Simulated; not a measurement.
**AlC5: what a guessed cell relaxes into**

Aim: relax a trial structure of AlC5 and see where it ends.

Method: DFT PBE, scalar-relativistic, plane waves, PAW.

**1. The structure to begin with**

The structure is tetragonal, space group P4mm (No. 99). The conventional cell has a = 4.803 Å, b = 4.803 Å, c = 4.103 Å, α = 90.00°, β = 90.00°, γ = 90.00°. Al (site symmetry 4mm) is surrounded by 2 C at 1.75 to 2.35 Å. C (site symmetry m) is surrounded by 2 C at 1.53 Å. C (site symmetry 4mm) is surrounded by 2 Al at 1.75 to 2.35 Å.

Coordinates:

```
Al C
1.0
     4.80253    0.00000    0.00000
     0.00000    4.80253    0.00000
     0.00000    0.00000    4.10275
Al C
1 5
Direct
  0.50000 0.50000 0.77863
  0.84080 0.84080 0.30656
  0.15920 0.15920 0.30656
  0.15920 0.84080 0.30656
  0.84080 0.15920 0.30656
  0.50000 0.50000 0.20599
```

A structure generator made this guess: random cell by space group and Wyckoff sites (P4mm, No. 99). Lengths come from tabulated atomic sizes and are only a guess.

**2. A first look at the guess**

input.yaml reads:

```yaml
crystal:
  lattice:
    - [4.80253163, 0.0, 0.0]
    - [0.0, 4.80253163, 0.0]
    - [0.0, 0.0, 4.10275094]
  atoms:
    - { symbol: Al, position: [0.5, 0.5, 0.77862986] }
    - { symbol: C, position: [0.84079527, 0.84079527, 0.30656215] }
    - { symbol: C, position: [0.15920473, 0.15920473, 0.30656215] }
    - { symbol: C, position: [0.15920473, 0.84079527, 0.30656215] }
    - { symbol: C, position: [0.84079527, 0.15920473, 0.30656215] }
    - { symbol: C, position: [0.5, 0.5, 0.20598649] }
basis:
  ecutwfc: 420
kpoints:
  mp_grid: { grid: [4, 4, 4] }
hamiltonian:
  xc: pbe
scf:
  occupations: { method: gaussian, width: 0.1 }
  lower_state_search: "off"
output:
  forces: true
  stress: true
  eigenvalues: true
```

Run with:

```bash
$ dft run input.yaml --threads 1 --pin off --max-ram 2560MiB --backend cpu --events-out ev --progress --plain --runs-dir out
```

What it wrote (excerpt; [...] marks lines left out):

```text
Warning: RAYON_NUM_THREADS=1 ignored (pool sized by the plan → 1); use --threads N
[...]
Pseudopotentials: kind: paw
Pseudopotential: Al, paw, valence charge 3, recommended cutoff 420 eV (normal), Al.paw
Pseudopotential: C, paw, valence charge 4, recommended cutoff 420 eV (normal), C.paw
Functional definition: PBE
[...]
Crystal: 6 atoms, lattice volume = 94.627 Å³
Basis set: ecut = 420 eV, 1849 PW (Γ), exchange–correlation on 72×72×60 points (8 copies of the dense FFT grid, shifted against one another)
Bands: 18, of which v1, the nominal top of the filled ones, is band 12 counted from 1 (11 counted from 0)
Symmetry: 8 space group operations
Space group: P4mm (ITA 99), of the structure as read, at distance tolerance 4.6e-5 Å
[...]
--- Forces (eV/Å), atoms counted from 1 ---
  atom   1  Al    -0.00000000     0.00000000    -6.35061295
  atom   2  C      1.22843843     1.22843843    -0.02992671
  atom   3  C     -1.22843843    -1.22843843    -0.02992671
  atom   4  C     -1.22843843     1.22843843    -0.02992671
  atom   5  C      1.22843843    -1.22843843    -0.02992671
  atom   6  C      0.00000000     0.00000000     6.47043929
[...]
--- Stress (GPa, compression-positive) ---
      -22.554329       0.000000       0.000000
        0.000000     -22.554329       0.000000
        0.000000       0.000000      -2.205509
  P = ⅓ Tr σ = -15.7714 GPa (-157.714 kbar)
--- Band table (eV; the first three rows and the last of 18) ---
  k-point 0: bands = ["-14.1268", "-8.2200", "-7.1290", "-7.1290", "-2.6138", "-1.9693", "-0.7673", "-0.2985", "-0.2985", "-0.0639", "1.0348", "2.8560", "3.4472", "3.4472", "6.2784", "6.2784", "8.1072", "8.2805"]
[...]
```

Wall time 3 s (1 thread of Arm Neoverse V1, shared host); peak memory 0.28 GiB.

Read-out: pressure -15.8 GPa, largest force 6.47 eV/Å, gap on this mesh none (metal). A cheap, loose relaxation comes first.

**3. Spin check on a coarse mesh**

input.yaml reads:

```yaml
crystal:
  lattice:
    - [4.80253163, 0.0, 0.0]
    - [0.0, 4.80253163, 0.0]
    - [0.0, 0.0, 4.10275094]
  atoms:
    - { symbol: Al, position: [0.5, 0.5, 0.77862986] }
    - { symbol: C, position: [0.84079527, 0.84079527, 0.30656215], spin: 1.0 }
    - { symbol: C, position: [0.15920473, 0.15920473, 0.30656215], spin: 1.0 }
    - { symbol: C, position: [0.15920473, 0.84079527, 0.30656215], spin: 1.0 }
    - { symbol: C, position: [0.84079527, 0.15920473, 0.30656215], spin: 1.0 }
    - { symbol: C, position: [0.5, 0.5, 0.20598649], spin: 1.0 }
basis:
  ecutwfc: 420
kpoints:
  mp_grid: { grid: [4, 4, 4] }
hamiltonian:
  xc: pbe
scf:
  occupations: { method: gaussian, width: 0.1 }
  lower_state_search: "off"
output:
  forces: true
  stress: true
  eigenvalues: true
  populations: true
magnetization:
  spin_polarized: true
```

Run with:

```bash
$ dft run input.yaml --threads 1 --pin off --max-ram 2560MiB --backend cpu --events-out ev --progress --plain --runs-dir out
```

What it wrote (excerpt; [...] marks lines left out):

```text
[...]
SCF converged after 40 iterations
Magnetization: -0.0000 μB (11.5000 up, 11.5000 down)
Absolute magnetization: 0.0000 μB (∫|ρ↑−ρ↓|, with the PAW one-centre terms)
Spin contamination: 0.0000 ħ² per cell (⟨S²⟩ above its minimum at these occupations)
[...]
--- Löwdin populations: 6 sites ---
  site symbol       q [e]    m [muB]
     0     Al      2.1530     0.0000
     1      C      4.0309    -0.0000
     2      C      4.0309    -0.0000
     3      C      4.0309    -0.0000
     4      C      4.0309    -0.0000
     5      C      4.4935    -0.0000
  spilling = 0.009992 (of n_electrons = 23.000000)
```

Wall time 28 s (1 thread of Arm Neoverse V1, shared host); peak memory 0.32 GiB.

By site:

| atom | Löwdin electrons |
| --- | --- |
| Al1 | 2.15 |
| C2 | 4.03 |
| C3 | 4.03 |
| C4 | 4.03 |
| C5 | 4.03 |
| C6 | 4.49 |

The Löwdin counts miss 0.23 of the 23 electrons, which the atomic orbitals do not span, so they are no charges.

The same cell is solved with trial moments on C. The largest site moment that stays is 0.00 μB and the cell's total 0.00 μB. The workflow keeps spin only above 0.25 μB on a site, so the next run goes without spin.

[end of part 1 of 3]
